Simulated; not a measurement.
# AlCu3: what a guessed cell relaxes into, part 2 of 3

The task: take a trial cell of AlCu3 to zero force and stress, then test the end with a random kick.

DFT PBE, scalar-relativistic, plane waves, PAW.

## Step 5: Kicked and relaxed without symmetry

Atoms are moved at random (σ = 0.1 Å a coordinate) and the cell is strained at random (σ = 1.5 % a component).

input.yaml reads:

```yaml
crystal:
  lattice:
    - [2.7849953003, 0.0277020221, 0.0449512696]
    - [0.0347124215, 3.5141925916, 0.0528174226]
    - [0.1742708943, 0.1634130224, 10.6335903446]
  atoms:
    - { symbol: Al, position: [0.4549850282, 0.4967990622, -0.0020801071] }
    - { symbol: Al, position: [0.537925277, 0.5171050529, 0.5003563735] }
    - { symbol: Cu, position: [0.0082638466, -0.0067508664, 0.3867589245] }
    - { symbol: Cu, position: [-0.0217837706, 0.0130813019, 0.865563749] }
    - { symbol: Cu, position: [0.0027878958, -0.0114035055, 0.1128671646] }
    - { symbol: Cu, position: [-0.0479319436, 0.0101938721, 0.6384127085] }
    - { symbol: Cu, position: [0.5030513239, 0.4809146332, 0.260537146] }
    - { symbol: Cu, position: [0.5627023427, 0.5000604496, 0.7375840411] }
basis:
  ecutwfc: 420
kpoints:
  mp_grid: { grid: [8, 6, 2] }
hamiltonian:
  xc: pbe
scf:
  occupations: { method: gaussian, width: 0.2 }
  lower_state_search: "off"
output:
  forces: true
  stress: true
  eigenvalues: true
relax:
  adjacent_minimum: "off"
  f_tol: 0.025
  max_steps: 60
  cell: { stress_tol: 0.25 }
```

The run is started by

```console
$ dft run input.yaml --threads 1 --pin off --max-ram 3072MiB --backend cpu --events-out ev --progress --plain --runs-dir out
```

Standard output:

```text
Warning: RAYON_NUM_THREADS=1 ignored (pool sized by the plan → 1); use --threads N
Engine: dft, aarch64-unknown-linux-gnu
Pseudopotentials: kind: paw
Pseudopotential: Al, paw, valence charge 3, recommended cutoff 420 eV (normal), Al.paw
Pseudopotential: Cu, paw, valence charge 19, recommended cutoff 420 eV (normal), Cu.paw
Functional definition: PBE
  parameter kappa = 0.804
  parameter beta = 0.06672455060314922
  exchange = pbe_x(kappa = kappa, mu = beta*pi^2/3)
  correlation = pbe_c(beta = beta)
Crystal: 8 atoms, lattice volume = 104.010 Å³
Basis set: ecut = 420 eV, 2039 PW (Γ), exchange–correlation on 40×48×144 points (8 copies of the dense FFT grid, shifted against one another)
Bands: 72, of which v1, the nominal top of the filled ones, is band 60 counted from 1 (59 counted from 0)
Symmetry: 1 space group operations
Space group: P1 (ITA 1), of the structure as read, at distance tolerance 4.7e-5 Å
k-points: 52 of 96 (time reversal used)
Non-local potential: Al, projectors of the file, l = 0: 2, l = 1: 2, l = 2: 1
Non-local potential: Cu, projectors of the file, l = 0: 3, l = 1: 2, l = 2: 3, l = 3: 1
PAW form: soft (Blöchl's): semilocal exchange-correlation on the pseudo side does not see the compensation charge
PAW one-centre angular grid: Al, 110 points (default); XC on 64 Gauss nodes
PAW one-centre angular grid: Cu, 590 points (default); XC on 64 Gauss nodes
Initial density: superposition of atomic densities (neutral atoms: chi_scale 0, normalization atom), corrected by the library's trained network
Initial wavefunctions: pseudopotential atomic-orbital guess
Functional: x = pbe(κ = 0.804, μ = 0.2195149727645171), c = pbe(β = 0.06672455060314922)
SCF iter   1: F=—  HF=-40826.532957 eV  |F-HF|=—  |Δ(HF+E_count)|=         —  Δρ=5.35e-3  dr2=4.98e-2  ethr=1.77e-3  ⟨swp⟩=5.2  Hψ=13037  notcnv=0  defer=16
preconditioner: auto → Kerker (q_TF=auto, 2.794 Å⁻¹)  [metal: Δε(μ)=0.040 eV  Ē_g=8.402 eV  σ=0.200 eV  W_gap=0.11  n_scr=32 (ndim 8)  ℏωp=30.9 eV  f_vac=0.000  D(μ)=2.35/eV (n_scr^D=12)]
SCF iter   2: F=—  HF=-40826.529548 eV  |F-HF|=—  |Δ(HF+E_count)|=   3.41e-3  Δρ=1.64e-3  dr2=1.45e-2  ethr=4.15e-5  ⟨swp⟩=1.0  Hψ=4384  notcnv=0  defer=16
SCF iter   3: F=—  HF=-40826.528071 eV  |F-HF|=—  |Δ(HF+E_count)|=   1.48e-3  Δρ=1.37e-3  dr2=7.38e-3  ethr=1.21e-5  ⟨swp⟩=1.0  Hψ=3490  notcnv=0  defer=16
SCF iter   4: F=—  HF=-40826.527277 eV  |F-HF|=—  |Δ(HF+E_count)|=   7.95e-4  Δρ=3.58e-4  dr2=6.03e-4  ethr=6.15e-6  ⟨swp⟩=1.5  Hψ=3656  notcnv=0  defer=16
SCF iter   5: F=—  HF=-40826.527253 eV  |F-HF|=—  |Δ(HF+E_count)|=   2.42e-5  Δρ=2.50e-4  dr2=6.53e-5  ethr=5.02e-7  ⟨swp⟩=2.0  Hψ=4201  notcnv=0  defer=16
SCF iter   6: F=—  HF=-40826.527249 eV  |F-HF|=—  |Δ(HF+E_count)|=   3.62e-6  Δρ=1.30e-4  dr2=2.06e-5  ethr=5.44e-8  ⟨swp⟩=2.0  Hψ=6011  notcnv=0  defer=16
SCF iter   7: F=—  HF=-40826.527249 eV  |F-HF|=—  |Δ(HF+E_count)|=   1.60e-7  Δρ=2.82e-5  dr2=5.20e-6  ethr=1.72e-8  ⟨swp⟩=2.0  Hψ=4991  notcnv=0  defer=16
SCF iter   8: F=—  HF=-40826.527249 eV  |F-HF|=—  |Δ(HF+E_count)|=   2.12e-7  Δρ=1.16e-5  dr2=4.09e-7  ethr=4.34e-9  ⟨swp⟩=1.3  Hψ=3515  notcnv=0  defer=16
SCF iter   9: F=—  HF=-40826.527249 eV  |F-HF|=—  |Δ(HF+E_count)|=   4.98e-8  Δρ=9.41e-6  dr2=1.29e-7  ethr=8.33e-11  ⟨swp⟩=8.6  Hψ=16724  notcnv=0
SCF iter  10: F=-40826.527249 eV  HF=-40826.527249 eV  |F-HF|=2.21e-8  |Δ(HF+E_count)|=   1.35e-8  Δρ=4.69e-6  dr2=1.79e-8  ethr=8.33e-11  ⟨swp⟩=4.0  Hψ=11853  notcnv=0
SCF 1 converged in 10 iterations: F = -40826.527249 eV  dr2 = 1.79e-8
relax step   1: F+E_penalty+E_count = -40826.52724852 eV  Δ(F+E_penalty+E_count) = +0.000e0 eV  max|allowed force component| = 1.346e0 eV/Å  Δτ_max = 0.0000 Å  P = -0.453 GPa  Ω = 104.010 Å³  (10 SCF iters, dr2 threshold 1.00e-7 eV, accepted)
Crystal: 8 atoms, lattice volume = 101.058 Å³
Basis set: ecut = 420 eV, 1969 PW (Γ), exchange–correlation on 40×48×144 points (8 copies of the dense FFT grid, shifted against one another)
Initial density: handed on by an earlier stage of this run
Initial wavefunctions: those handed on with the density
iter 1 solved again at ethr=1.92e-4 eV; its pass at ethr=3.10e-3 eV (dr2=2.31e-1 eV) is discarded
SCF iter   1: F=—  HF=-40827.003765 eV  |F-HF|=—  |Δ(HF+E_count)|=         —  Δρ=1.94e-2  dr2=2.31e-1  ethr=1.92e-4  ⟨swp⟩=1.2  Hψ=15715  notcnv=0
preconditioner: auto → Kerker (q_TF=auto, 2.808 Å⁻¹)  [metal: Δε(μ)=0.048 eV  Ē_g=8.471 eV  σ=0.200 eV  W_gap=0.13  n_scr=32 (ndim 8)  ℏωp=31.3 eV  f_vac=0.000  D(μ)=2.18/eV (n_scr^D=12)]
SCF iter   2: F=—  HF=-40826.952321 eV  |F-HF|=—  |Δ(HF+E_count)|=   5.14e-2  Δρ=7.69e-3  dr2=4.49e-2  ethr=1.92e-4  ⟨swp⟩=2.5  Hψ=5506  notcnv=0
SCF iter   3: F=—  HF=-40826.937473 eV  |F-HF|=—  |Δ(HF+E_count)|=   1.48e-2  Δρ=3.91e-3  dr2=1.68e-2  ethr=3.74e-5  ⟨swp⟩=2.8  Hψ=6735  notcnv=0
SCF iter   4: F=—  HF=-40826.934763 eV  |F-HF|=—  |Δ(HF+E_count)|=   2.71e-3  Δρ=9.11e-4  dr2=3.24e-3  ethr=1.40e-5  ⟨swp⟩=2.8  Hψ=6675  notcnv=0
SCF iter   5: F=—  HF=-40826.934602 eV  |F-HF|=—  |Δ(HF+E_count)|=   1.61e-4  Δρ=2.43e-4  dr2=2.54e-4  ethr=2.70e-6  ⟨swp⟩=1.0  Hψ=3756  notcnv=0
SCF iter   6: F=—  HF=-40826.934645 eV  |F-HF|=—  |Δ(HF+E_count)|=   4.25e-5  Δρ=2.93e-4  dr2=1.38e-4  ethr=2.12e-7  ⟨swp⟩=2.0  Hψ=5308  notcnv=0
SCF iter   7: F=—  HF=-40826.934629 eV  |F-HF|=—  |Δ(HF+E_count)|=   1.61e-5  Δρ=1.32e-4  dr2=2.14e-5  ethr=1.15e-7  ⟨swp⟩=2.0  Hψ=5231  notcnv=0
SCF iter   8: F=—  HF=-40826.934626 eV  |F-HF|=—  |Δ(HF+E_count)|=   2.81e-6  Δρ=1.75e-5  dr2=1.23e-6  ethr=1.78e-8  ⟨swp⟩=2.0  Hψ=5181  notcnv=0
SCF iter   9: F=-40826.934626 eV  HF=-40826.934626 eV  |F-HF|=2.00e-7  |Δ(HF+E_count)|=   6.43e-8  Δρ=9.78e-6  dr2=2.08e-7  ethr=6.67e-10  ⟨swp⟩=5.7  Hψ=14014  notcnv=0
SCF 2 converged in 9 iterations: F = -40826.934626 eV  dr2 = 2.08e-7
relax step   2: F+E_penalty+E_count = -40826.93462590 eV  Δ(F+E_penalty+E_count) = -4.074e-1 eV  max|allowed force component| = 9.232e-1 eV/Å  Δτ_max = 0.0884 Å  P = +1.074 GPa  Ω = 101.058 Å³  energy of the carried Pulay correction = +1.714e-3 eV  (9 SCF iters, dr2 threshold 8.00e-7 eV, accepted)
Crystal: 8 atoms, lattice volume = 100.568 Å³
Basis set: ecut = 420 eV, 1967 PW (Γ), exchange–correlation on 40×48×144 points (8 copies of the dense FFT grid, shifted against one another)
iter 1 solved again at ethr=1.59e-4 eV; its pass at ethr=3.10e-3 eV (dr2=1.90e-1 eV) is discarded
SCF iter   1: F=—  HF=-40827.248907 eV  |F-HF|=—  |Δ(HF+E_count)|=         —  Δρ=1.95e-2  dr2=1.90e-1  ethr=1.59e-4  ⟨swp⟩=1.3  Hψ=16394  notcnv=0
preconditioner: auto → Kerker (q_TF=auto, 2.810 Å⁻¹)  [metal: Δε(μ)=0.052 eV  Ē_g=8.564 eV  σ=0.200 eV  W_gap=0.15  n_scr=32 (ndim 8)  ℏωp=31.4 eV  f_vac=0.000  D(μ)=1.93/eV (n_scr^D=8)]
SCF iter   2: F=—  HF=-40827.190911 eV  |F-HF|=—  |Δ(HF+E_count)|=   5.80e-2  Δρ=1.00e-2  dr2=5.53e-2  ethr=1.58e-4  ⟨swp⟩=2.0  Hψ=6079  notcnv=0
SCF iter   3: F=—  HF=-40827.170009 eV  |F-HF|=—  |Δ(HF+E_count)|=   2.09e-2  Δρ=4.18e-3  dr2=1.26e-2  ethr=4.61e-5  ⟨swp⟩=2.0  Hψ=6190  notcnv=0
SCF iter   4: F=—  HF=-40827.166932 eV  |F-HF|=—  |Δ(HF+E_count)|=   3.08e-3  Δρ=9.15e-4  dr2=1.29e-3  ethr=1.05e-5  ⟨swp⟩=2.0  Hψ=5543  notcnv=0
SCF iter   5: F=—  HF=-40827.166766 eV  |F-HF|=—  |Δ(HF+E_count)|=   1.66e-4  Δρ=1.81e-4  dr2=1.15e-4  ethr=1.08e-6  ⟨swp⟩=1.3  Hψ=3985  notcnv=0
SCF iter   6: F=—  HF=-40827.166854 eV  |F-HF|=—  |Δ(HF+E_count)|=   8.81e-5  Δρ=2.25e-4  dr2=5.08e-5  ethr=9.62e-8  ⟨swp⟩=2.0  Hψ=6246  notcnv=0
SCF iter   7: F=—  HF=-40827.166846 eV  |F-HF|=—  |Δ(HF+E_count)|=   8.13e-6  Δρ=9.94e-5  dr2=1.15e-5  ethr=4.23e-8  ⟨swp⟩=2.0  Hψ=5341  notcnv=0
SCF iter   8: F=—  HF=-40827.166845 eV  |F-HF|=—  |Δ(HF+E_count)|=   1.25e-6  Δρ=1.85e-5  dr2=1.59e-6  ethr=9.62e-9  ⟨swp⟩=2.6  Hψ=5982  notcnv=0
SCF iter   9: F=-40827.166845 eV  HF=-40827.166845 eV  |F-HF|=2.17e-7  |Δ(HF+E_count)|=   3.36e-8  Δρ=7.29e-6  dr2=2.29e-7  ethr=6.67e-10  ⟨swp⟩=5.5  Hψ=14513  notcnv=0
SCF 3 converged in 9 iterations: F = -40827.166845 eV  dr2 = 2.29e-7
relax step   3: F+E_penalty+E_count = -40827.16684451 eV  Δ(F+E_penalty+E_count) = -2.322e-1 eV  max|allowed force component| = 3.140e-1 eV/Å  Δτ_max = 0.1206 Å  P = +0.609 GPa  Ω = 100.568 Å³  energy of the carried Pulay correction = +2.003e-3 eV  (9 SCF iters, dr2 threshold 8.00e-7 eV, accepted)
[... 12 lines left out ...]
relax step   4: F+E_penalty+E_count = -40827.18969400 eV  Δ(F+E_penalty+E_count) = -2.285e-2 eV  max|allowed force component| = 2.342e-2 eV/Å  Δτ_max = 0.0445 Å  P = -0.321 GPa  Ω = 101.122 Å³  energy of the carried Pulay correction = +1.676e-3 eV  (8 SCF iters, dr2 threshold 8.00e-7 eV, accepted)
[... 12 lines left out ...]
relax step   5: F+E_penalty+E_count = -40827.19042415 eV  Δ(F+E_penalty+E_count) = -7.301e-4 eV  max|allowed force component| = 2.546e-3 eV/Å  Δτ_max = 0.0046 Å  P = +0.018 GPa  Ω = 100.857 Å³  energy of the carried Pulay correction = +1.833e-3 eV  (6 SCF iters, dr2 threshold 5.69e-7 eV, accepted)
Initial wavefunctions: pseudopotential atomic-orbital guess (no wavefunctions were taken with the density)
iter 1 solved again at ethr=3.71e-8 eV; its pass at ethr=3.10e-3 eV (dr2=4.46e-5 eV) is discarded
SCF iter   1: F=—  HF=-40827.188322 eV  |F-HF|=—  |Δ(HF+E_count)|=         —  Δρ=1.35e-4  dr2=1.66e-6  ethr=3.71e-8  ⟨swp⟩=3.0  Hψ=22003  notcnv=0
preconditioner: auto → Kerker (q_TF=auto, 2.808 Å⁻¹)  [metal: Δε(μ)=0.029 eV  Ē_g=8.581 eV  σ=0.200 eV  W_gap=0.08  n_scr=32 (ndim 8)  ℏωp=31.4 eV  f_vac=0.000  D(μ)=1.91/eV (n_scr^D=8)]
SCF iter   2: F=—  HF=-40827.188460 eV  |F-HF|=—  |Δ(HF+E_count)|=   1.37e-4  Δρ=9.39e-5  dr2=3.20e-6  ethr=1.39e-9  ⟨swp⟩=2.0  Hψ=6761  notcnv=0
SCF iter   3: F=—  HF=-40827.188466 eV  |F-HF|=—  |Δ(HF+E_count)|=   6.11e-6  Δρ=2.65e-5  dr2=2.25e-7  ethr=1.39e-9  ⟨swp⟩=2.5  Hψ=5404  notcnv=0
SCF iter   4: F=—  HF=-40827.188466 eV  |F-HF|=—  |Δ(HF+E_count)|=   4.26e-7  Δρ=2.58e-6  dr2=6.92e-9  ethr=1.88e-10  ⟨swp⟩=2.0  Hψ=5620  notcnv=0
SCF iter   5: F=—  HF=-40827.188466 eV  |F-HF|=—  |Δ(HF+E_count)|=   1.24e-8  Δρ=8.16e-7  dr2=5.16e-10  ethr=5.77e-12  ⟨swp⟩=2.2  Hψ=6839  notcnv=0
SCF iter   6: F=-40827.188466 eV  HF=-40827.188466 eV  |F-HF|=5.46e-10  |Δ(HF+E_count)|=  3.27e-10  Δρ=7.27e-7  dr2=3.83e-10  ethr=1.00e-12  ⟨swp⟩=3.9  Hψ=10763  notcnv=0
SCF 6 converged in 6 iterations: F = -40827.188466 eV  dr2 = 3.83e-10
relax step   6: F+E_penalty+E_count = -40827.18846639 eV  Δ(F+E_penalty+E_count) = +1.958e-3 eV  max|allowed force component| = 2.395e-3 eV/Å  Δτ_max = 0.0000 Å  P = +0.026 GPa  Ω = 100.857 Å³  stress off target by 8.79e-2 GPa  SCF on the basis re-selected at this cell (its energy is not comparable with the rows above)  (6 SCF iters)
basis re-selected at this cell: Δ(F+E_penalty+E_count) = +1.958e-3 eV, ΔP = +0.008 GPa vs the last step (what re-selecting the basis moved, of the pressure what is left beyond the Pulay correction that the steps carried, after the strain that the cell walked since its last selection, with what the two solves' SCF thresholds leave and, on support functions, any second-order correction that the steps lacked; it is no measure of the basis error at this ecutwfc). This SCF's stress stands 8.79e-2 GPa from its target on what of the cell is left free (relax.cell.stress_tol is 2.50e-1 GPa) and its largest allowed force component is 2.39e-3 eV/Å (relax.f_tol is 2.50e-2 eV/Å): within both
SCF converged after 6 iterations
Free energy (F): -40827.188466 eV
Harris-Foulkes:  -40827.188466 eV  (|F-HF|=5.46e-10)
Internal energy: -40827.150318 eV  (E = F + TS)
E sigma→0 (E₀):  -40827.169392 eV
Entropy (-TS):   -0.038149 eV (-4.769 meV/atom)
Fermi energy:    14.580326 eV
--- Per-component energies (eV) ---
  E_band       = -2390.331303
  E_kinetic    = 1846.727602
  E_local      = -29144.136736  (includes V_loc(G=0)·N_el)
  E_nonlocal   = 2352.901512
  E_hartree    = 13009.200368
  E_xc         = -618.778633
  E_vxc        = -753.990465  (∫ρ·V_xc dr)
  E_paw        = -10907.456703  (= ΣΔE_a)
  E_vpaw       = -2710.235841  (= ΣTr[D̂ρ^β])
  E_aug_tail   = 0.001643  (compensation charges beyond the density's cutoff)
  E_ewald      = -17365.609372
  E_smearing   = -0.038149  (= −TS)
  E_closure    = 0.000000  (closes the sum)
  Σ components = -40827.188466   (vs F -40827.188466, Δ=0.00e0)
--- Forces (eV/Å), atoms counted from 1 ---
  atom   1  Al    -0.00129973     0.00006514    -0.00039765
  atom   2  Al     0.00068008    -0.00000393     0.00115004
  atom   3  Cu     0.00206449     0.00065502    -0.00167397
  atom   4  Cu    -0.00086578     0.00037559    -0.00181889
  atom   5  Cu    -0.00071465    -0.00068283     0.00239492
  atom   6  Cu    -0.00034764    -0.00055009     0.00168441
  atom   7  Cu     0.00000359     0.00053525    -0.00107539
  atom   8  Cu     0.00047964    -0.00039419    -0.00026405
  max |Σ_I F_I| component: 5.77e-7 eV/Å
--- Stress (GPa, compression-positive) ---
        0.077406       0.001760       0.003693
        0.001760      -0.085237       0.006444
        0.003693       0.006444       0.086331
  P = ⅓ Tr σ = 0.0262 GPa (0.262 kbar)
--- Band table (eV; the first three rows and the last of 52) ---
  k-point 0: bands = ["-98.5127", "-98.5112", "-98.5105", "-98.5091", "-98.1523", "-98.1520", "-55.9106", "-55.9090", "-55.9062", "-55.9046", "-55.8915", "-55.8727", "-55.8665", "-55.8478", "-55.8459", "-55.8444", "-55.8431", "-55.8416", "-55.6086", "-55.6083", "-55.4936", "-55.4934", "-55.4520", "-55.4518", "4.1413", "5.0292", "6.2572", "8.9175", "9.3778", "9.9593", "10.0433", "10.2109", "10.2934", "10.6083", "10.6533", "10.7924", "10.9197", "10.9230", "11.1781", "11.2106", "11.2168", "11.2598", "11.3708", "11.4646", "11.5955", "11.6563", "11.6821", "11.7208", "11.7417", "11.7844", "11.8189", "12.0490", "12.0689", "12.1784", "12.2326", "12.4194", "12.5407", "12.5616", "13.3432", "15.5267", "17.4592", "17.8725", "18.0743", "18.1865", "19.5003", "19.5324", "21.9693", "22.5371", "22.7765", "23.1909", "23.6886", "23.8059"]
  k-point 1: bands = ["-98.5122", "-98.5121", "-98.5097", "-98.5095", "-98.1523", "-98.1520", "-55.9101", "-55.9098", "-55.9054", "-55.9051", "-55.8853", "-55.8852", "-55.8541", "-55.8540", "-55.8454", "-55.8452", "-55.8422", "-55.8420", "-55.6086", "-55.6083", "-55.4936", "-55.4934", "-55.4520", "-55.4518", "4.4570", "4.4573", "7.3984", "7.3986", "9.8801", "9.8804", "10.1252", "10.1255", "10.6111", "10.6113", "10.7240", "10.7242", "10.8113", "10.8116", "11.2047", "11.2049", "11.2368", "11.2370", "11.4508", "11.4510", "11.6895", "11.6898", "11.7617", "11.7619", "11.7745", "11.7748", "11.7915", "11.7917", "12.1542", "12.1545", "12.2361", "12.2363", "12.5513", "12.5515", "14.8247", "14.8249", "16.1678", "16.1682", "19.5109", "19.5110", "19.9146", "19.9149", "21.8000", "21.8002", "22.9481", "22.9484", "23.4185", "23.4186"]
  k-point 2: bands = ["-98.5126", "-98.5112", "-98.5105", "-98.5091", "-98.1523", "-98.1520", "-55.9103", "-55.9087", "-55.9070", "-55.9054", "-55.8919", "-55.8732", "-55.8664", "-55.8476", "-55.8457", "-55.8442", "-55.8431", "-55.8416", "-55.6082", "-55.6079", "-55.4939", "-55.4937", "-55.4521", "-55.4519", "4.4868", "5.3438", "6.6045", "9.1426", "9.2817", "9.8838", "10.1349", "10.2146", "10.3297", "10.3526", "10.7486", "10.9042", "10.9217", "11.0312", "11.1307", "11.1423", "11.2429", "11.3446", "11.4237", "11.4400", "11.4554", "11.4804", "11.6666", "11.6695", "11.7295", "11.7892", "11.9429", "11.9699", "12.1195", "12.2263", "12.3092", "12.3772", "12.4857", "12.5375", "13.2817", "13.7696", "15.2193", "15.9455", "18.3274", "18.6179", "19.6851", "20.0295", "22.2524", "22.2903", "22.9699", "24.0046", "25.3100", "25.4845"]
  k-point 51: bands = ["-98.5108", "-98.5106", "-98.5083", "-98.5081", "-98.1510", "-98.1507", "-55.9089", "-55.9087", "-55.9045", "-55.9042", "-55.8833", "-55.8832", "-55.8682", "-55.8680", "-55.8634", "-55.8632", "-55.8518", "-55.8517", "-55.6076", "-55.6073", "-55.4927", "-55.4925", "-55.4719", "-55.4717", "9.1055", "9.1059", "9.8690", "9.8691", "10.0623", "10.0624", "10.0750", "10.0750", "10.1717", "10.1719", "10.8568", "10.8571", "11.0128", "11.0129", "11.1827", "11.1827", "11.1940", "11.1942", "11.2009", "11.2011", "11.7890", "11.7893", "11.7905", "11.7907", "11.8909", "11.8909", "12.2978", "12.2978", "12.5293", "12.5295", "12.9260", "12.9263", "13.2892", "13.2894", "14.8087", "14.8088", "15.5305", "15.5305", "16.4528", "16.4532", "16.8781", "16.8784", "17.4194", "17.4195", "18.1642", "18.1643", "21.7795", "21.7799"]
--- Relaxed structure (5 steps of the walk, 5 accepted, 1 SCFs on fresh bases) ---
  F+E_penalty+E_count = -40827.18846639 eV   max|allowed force component| = 2.395e-3 eV/Å   (the final SCF, on the basis selected at the relaxed cell)
  cell:  # Å, volume = 100.8565 Å³
    - [2.7680621308095223, 5.817105910422237e-5, -0.0007094332778244811]
    - [-0.00013394256733764557, 3.4896743961908476, -0.000999182767933364]
    - [0.0019595188383464412, 0.0022974855066296707, 10.441027683889663]
  atoms:
    - { symbol: Al, position: [0.5003642711184074, 0.5000046202996546, 6.730600389156209e-6] }
    - { symbol: Al, position: [0.499689755225037, 0.49999468516402484, 0.4999876609689657] }
    - { symbol: Cu, position: [-0.00039396632578599046, -5.864998719765628e-5, 0.37320106317866725] }
    - { symbol: Cu, position: [0.00028252452863566934, 6.797241071265607e-6, 0.8732057939064152] }
    - { symbol: Cu, position: [0.00020532688014696305, 1.0119789198992618e-5, 0.12678996030702086] }
    - { symbol: Cu, position: [-0.00010096826260963472, 4.654507977153887e-5, 0.6267942032988154] }
    - { symbol: Cu, position: [0.4999092244891101, 0.49995282283145376, 0.2500123144619645] }
    - { symbol: Cu, position: [0.5000438323470581, 0.5000430595820221, 0.7500022733777617] }
```

It took 4.8 min on 1 thread of Arm Neoverse V2, shared host; peak memory 0.53 GiB.

Step by step:

```csv
step,energy from step 1 (eV/cell),largest force component (eV/Å),pressure (GPa),volume (Å³)
1,0.0000,1.3461,-0.45,104.01
2,-0.4074,0.9232,1.07,101.06
3,-0.6396,0.3140,0.61,100.57
4,-0.6624,0.0234,-0.32,101.12
5,-0.6632,0.0025,0.02,100.86
6,-0.6612,0.0024,0.03,100.86
```

Step 1 is the start. Step 6 repeats the geometry before it on a plane-wave basis chosen anew for that cell, so its energy need not be comparable with the rows above.

|  | before | after | change |
| --- | --- | --- | --- |
| a (Å) | 2.785 | 2.768 | -0.6 % |
| b (Å) | 3.515 | 3.490 | -0.7 % |
| c (Å) | 10.636 | 10.441 | -1.8 % |
| α (°) | 88.25 | 90.00 | +2.0 % |
| β (°) | 88.13 | 90.00 | +2.1 % |
| γ (°) | 88.85 | 90.00 | +1.3 % |
| volume (Å³/atom) | 13.00 | 12.61 | -3.0 % |
| shortest distance (Å) | 2.284 | 2.571 | +12.6 % |
| space group (0.01 Å) | P1 | Pmmm | changed |

Change from the reference: -2.7 meV/atom, -0.0 % in volume. At a tolerance of 0.1 Å, which suits this loose relaxation, its space group is Pmmm. The end is relaxed again on a finer mesh, to see whether the gain is real. In a metal a coarse mesh leaves noise of tens of meV/atom between unlike cells.

[end of part 2 of 3]
